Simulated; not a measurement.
**Al3InN4: a trial structure relaxed**

The task: take a trial cell of Al3InN4 to zero force and stress.

Method: DFT PBE, scalar-relativistic, plane waves, PAW.

## (1) Starting point

The structure is tetragonal, space group P4/mmm (No. 123). The conventional cell has a = 3.424 Å, b = 3.424 Å, c = 9.684 Å, α = 90.00°, β = 90.00°, γ = 90.00°. Al (site symmetry 4/mmm) is surrounded by 6 N at 2.42 Å. Al (site symmetry 4mm) is surrounded by 6 N at 2.42 Å. Around In (site symmetry 4/mmm) lie 6 N at 2.42 Å. Around N (site symmetry 4mm) lie 5 Al at 2.42 Å and 1 In at 2.42 Å. Around N (site symmetry 4/mmm) lie 4 In at 2.42 Å and 2 Al at 2.42 Å. N (site symmetry 4/mmm) has 6 Al at 2.42 Å as nearest neighbours.

As a file:

```cif
data_structure
_symmetry_space_group_name_H-M 'P 1'
_symmetry_Int_Tables_number 1
_cell_length_a 3.4237
_cell_length_b 3.4237
_cell_length_c 9.6836
_cell_angle_alpha 90.000
_cell_angle_beta 90.000
_cell_angle_gamma 90.000
_cell_volume 113.51
loop_
_atom_site_label
_atom_site_type_symbol
_atom_site_fract_x
_atom_site_fract_y
_atom_site_fract_z
_atom_site_occupancy
Al1 Al 0.00000 0.00000 0.00000 1
Al2 Al 0.50000 0.50000 0.25000 1
Al3 Al 0.50000 0.50000 0.75000 1
In1 In 0.00000 0.00000 0.50000 1
N1 N 0.00000 0.00000 0.25000 1
N2 N 0.50000 0.50000 0.50000 1
N3 N 0.00000 0.00000 0.75000 1
N4 N 0.50000 0.50000 0.00000 1
```

The start is an ordering of an alloy on its end members' structure types: elements ordered on the sites of the AlN type, Al/In on Al (P4/mmm, No. 123).

## (2) The guess as it stands, on a coarse mesh

input.yaml

```yaml
crystal:
  lattice:
    - [3.42366923, 0.0, 0.0]
    - [0.0, 3.42366923, 0.0]
    - [0.0, 0.0, 9.68359892]
  atoms:
    - { symbol: Al, position: [0.0, 0.0, 0.0] }
    - { symbol: Al, position: [0.5, 0.5, 0.25] }
    - { symbol: Al, position: [0.5, 0.5, 0.75] }
    - { symbol: In, position: [0.0, 0.0, 0.5] }
    - { symbol: "N", position: [0.0, 0.0, 0.25] }
    - { symbol: "N", position: [0.5, 0.5, 0.5] }
    - { symbol: "N", position: [0.0, 0.0, 0.75] }
    - { symbol: "N", position: [0.5, 0.5, 0.0] }
basis:
  ecutwfc: 420
kpoints:
  mp_grid: { grid: [6, 6, 2] }
hamiltonian:
  xc: pbe
scf:
  occupations: { method: gaussian, width: 0.1 }
  lower_state_search: "off"
output:
  forces: true
  stress: true
  eigenvalues: true
```

On the command line:

```console
> dft run input.yaml --threads 1 --pin off --max-ram 2560MiB --backend cpu --events-out ev --progress --plain --runs-dir out
```

The program printed, shortened:

```text
[...]
SCF converged after 6 iterations
Free energy (F): -8745.406508 eV
[...]
E sigma→0 (E₀):  -8745.404949 eV
Entropy (-TS):   -0.003118 eV (-0.390 meV/atom)
Fermi energy:    6.653511 eV
[...]
--- Forces (eV/Å), atoms counted from 1 ---
  atom   1  Al    -0.00000000    -0.00000000     0.00000000
  atom   2  Al     0.00000000     0.00000000    -0.36085033
  atom   3  Al     0.00000000     0.00000000     0.36085033
  atom   4  In    -0.00000000     0.00000000     0.00000000
  atom   5  N      0.00000000     0.00000000    -0.85081340
  atom   6  N     -0.00000000    -0.00000000     0.00000000
  atom   7  N      0.00000000     0.00000000     0.85081340
  atom   8  N     -0.00000000    -0.00000000     0.00000000
[...]
--- Stress (GPa, compression-positive) ---
      -35.387575       0.000000       0.000000
        0.000000     -35.387575       0.000000
        0.000000       0.000000     -35.430135
  P = ⅓ Tr σ = -35.4018 GPa (-354.018 kbar)
--- Band table (eV; the first three rows and the last of 20) ---
  k-point 0: bands = ["-7.7182", "-7.3803", "-7.0238", "-6.7817", "-6.7817", "-6.7427", "-6.4951", "-6.2731", "-4.8570", "1.9964", "3.0579", "3.1844", "4.7254", "4.7254", "5.4555", "5.4555", "5.5432", "5.5432", "6.1939", "6.3617", "6.3700", "6.3700", "6.9237", "9.2904", "9.5222", [...]
[...]
```

Run time: 5.2 s. Hardware: 1 thread of Intel Xeon Platinum 8259CL at 2.50GHz (Skylake/Cascade Lake), shared host; peak memory 0.42 GiB.

From the probe: pressure -35.4 GPa, largest force 0.85 eV/Å, gap on this mesh none (metal). A cheap, loose relaxation comes first.

## (3) Spin check on a coarse mesh

Edit input.yaml of step 2 so:

```diff
@@ -10,6 +10,6 @@
     - { symbol: In, position: [0.0, 0.0, 0.5] }
-    - { symbol: "N", position: [0.0, 0.0, 0.25] }
-    - { symbol: "N", position: [0.5, 0.5, 0.5] }
-    - { symbol: "N", position: [0.0, 0.0, 0.75] }
-    - { symbol: "N", position: [0.5, 0.5, 0.0] }
+    - { symbol: "N", position: [0.0, 0.0, 0.25], spin: 1.0 }
+    - { symbol: "N", position: [0.5, 0.5, 0.5], spin: 1.0 }
+    - { symbol: "N", position: [0.0, 0.0, 0.75], spin: 1.0 }
+    - { symbol: "N", position: [0.5, 0.5, 0.0], spin: 1.0 }
 basis:
@@ -27 +27,4 @@
   eigenvalues: true
+  populations: true
+magnetization:
+  spin_polarized: true
```

On the command line:

```console
> dft run input.yaml --threads 1 --pin off --max-ram 2560MiB --backend cpu --events-out ev --progress --plain --runs-dir out
```

The program printed, shortened:

```text
[...]
SCF converged after 19 iterations
Magnetization: -0.0000 μB (21.0000 up, 21.0000 down)
Absolute magnetization: 0.0000 μB (∫|ρ↑−ρ↓|, with the PAW one-centre terms)
Spin contamination: 0.0000 ħ² per cell (⟨S²⟩ above its minimum at these occupations)
[...]
Free energy (F): -8745.406508 eV
[...]
E sigma→0 (E₀):  -8745.404949 eV
Entropy (-TS):   -0.003118 eV (-0.390 meV/atom)
Fermi energy:    6.653549 eV
[...]
--- Forces (eV/Å), atoms counted from 1 ---
  atom   1  Al    -0.00000000    -0.00000000     0.00000000
  atom   2  Al     0.00000000     0.00000000    -0.36085720
  atom   3  Al     0.00000000     0.00000000     0.36085720
  atom   4  In    -0.00000000     0.00000000     0.00000000
  atom   5  N      0.00000000     0.00000000    -0.85082208
  atom   6  N      0.00000000     0.00000000     0.00000000
  atom   7  N      0.00000000     0.00000000     0.85082208
  atom   8  N      0.00000000     0.00000000     0.00000000
[...]
--- Stress (GPa, compression-positive) ---
      -35.387500       0.000000       0.000000
        0.000000     -35.387500       0.000000
        0.000000       0.000000     -35.430060
  P = ⅓ Tr σ = -35.4017 GPa (-354.017 kbar)
--- Band table (eV; the first three rows and the last of 40) ---
[...]
--- Löwdin populations: 8 sites ---
  site symbol       q [e]    m [muB]
     0     Al      2.1222    -0.0000
     1     Al      2.1113    -0.0000
     2     Al      2.1113    -0.0000
     3     In     12.1407     0.0000
     4      N      5.8236     0.0000
     5      N      5.8222    -0.0000
     6      N      5.8236     0.0000
     7      N      5.8237     0.0000
  spilling = 0.005275 (of n_electrons = 42.000000)
```

It took 21 s on 1 thread of Intel Xeon Platinum 8259CL at 2.50GHz (Skylake/Cascade Lake), shared host; peak memory 0.47 GiB.

Per atom:

```tsv
atom	Löwdin electrons
Al1	2.12
Al2	2.11
Al3	2.11
In4	12.14
N5	5.82
N6	5.82
N7	5.82
N8	5.82
```

The Löwdin counts miss 0.22 of the 42 electrons, which the atomic orbitals do not span, so they are no charges.

The same cell is solved with trial moments on N. The largest site moment that stays is 0.00 μB and the cell's total 0.00 μB. The workflow keeps spin only above 0.25 μB on a site, so the next run goes without spin.

[end of part 1 of 2]
